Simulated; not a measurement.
# Si4W2Cl: the cost of one run

Computed with an electronic-structure code (DFT PBE, scalar-relativistic, plane waves, PAW, unless a step's input says otherwise).

2 further runs of the same task are left out: 2 set aside as unsound or not needed.

**1. Starting point**

It takes space group I4/mmm (No. 139, tetragonal). Conventional cell: a = 3.212 Å, b = 3.212 Å, c = 7.880 Å, α = 90.00°, β = 90.00°, γ = 90.00°. Si (site symmetry 4mm) has 5 Si at 2.62 to 2.63 Å and 5 W at 2.62 Å as nearest neighbours. W (site symmetry 4/mmm) is surrounded by 10 Si at 2.62 Å.

As a file:

```cif
data_structure
_symmetry_space_group_name_H-M 'I4/mmm'
_symmetry_Int_Tables_number 139
_cell_length_a 3.2120
_cell_length_b 3.2120
_cell_length_c 7.8800
_cell_angle_alpha 90.000
_cell_angle_beta 90.000
_cell_angle_gamma 90.000
_cell_volume 81.30
loop_
_atom_site_label
_atom_site_type_symbol
_atom_site_symmetry_multiplicity
_atom_site_Wyckoff_symbol
_atom_site_fract_x
_atom_site_fract_y
_atom_site_fract_z
_atom_site_occupancy
Si1 Si 4 e 0.00000 0.00000 0.33300 1
W1 W 2 a 0.00000 0.00000 0.00000 1
```

Source of the structure: the Crystallography Open Database.

**6. Plan of the scan**

Atoms count from 1 in the order of the input.

Cl is moved over the surface cell; relaxed at each place: the height of the adsorbate's atoms; substrate rigid; the origin of the map has the adsorbate above Si6.

- position of Cl7 along the first surface vector, from above Si6: 8 values from 0.000 to 0.875, periodic
- position of Cl7 along the second surface vector, from above Si6: 8 values from 0.000 to 0.875, periodic

Relaxed at each point: the height of the adsorbate's atoms; substrate rigid. Points are written as (first, second).

The two vectors of the plane (Å): (3.229, 0.000, 0.000); (0.000, 3.229, 0.000).

(The set-up runs are not shown.)

**7. Grid point (2/8, 4/8) of the map's two axes**

input.yaml reads:

```yaml
crystal:
  lattice:
    - [3.2292919632, 0.0, 0.0]
    - [0.0, 3.2292919632, 0.0]
    - [0.0, 0.0, 21.9372962356]
  atoms:
    - { symbol: Si, position: [0.0, 0.0, 0.182337876] }
    - { symbol: W, position: [0.5, 0.5, 0.2416639887] }
    - { symbol: Si, position: [0.0, 0.0, 0.3009901015] }
    - { symbol: Si, position: [0.5, 0.5, 0.3590107492] }
    - { symbol: W, position: [0.0, 0.0, 0.4178382292] }
    - { symbol: Si, position: [0.5, 0.5, 0.4757786066] }
    - { symbol: Cl, position: [0.75, 1.0, 0.5542219413] }
basis:
  ecutwfc: 420
kpoints:
  mp_grid: { grid: [8, 8, 1] }
hamiltonian:
  xc: pbe
  pseudopotentials: { kind: paw, paw: { folder: soft_1 } }
scf:
  occupations: { method: gaussian, width: 0.1 }
output:
  forces: true
  eigenvalues: true
relax:
  adjacent_minimum: "off"
  f_tol: 0.025
  max_steps: 16
  constraints: [{ sites: [0, 1, 2, 3, 4, 5] }, { sites: [6], fix: xy }]
efield:
  axis: 3
  dipole_correction: true
  ramp_width: 0.04
```

Command:

```console
$ dft run input.yaml --threads 1 --pin off --max-ram 3072MiB --backend cpu --events-out ev --progress --plain --runs-dir out
```

Q: Estimate wall time and peak memory on 1 thread of Intel Xeon Platinum 8488C (Sapphire Rapids), shared host.

About 42 s, with a peak of 0.55 GiB.
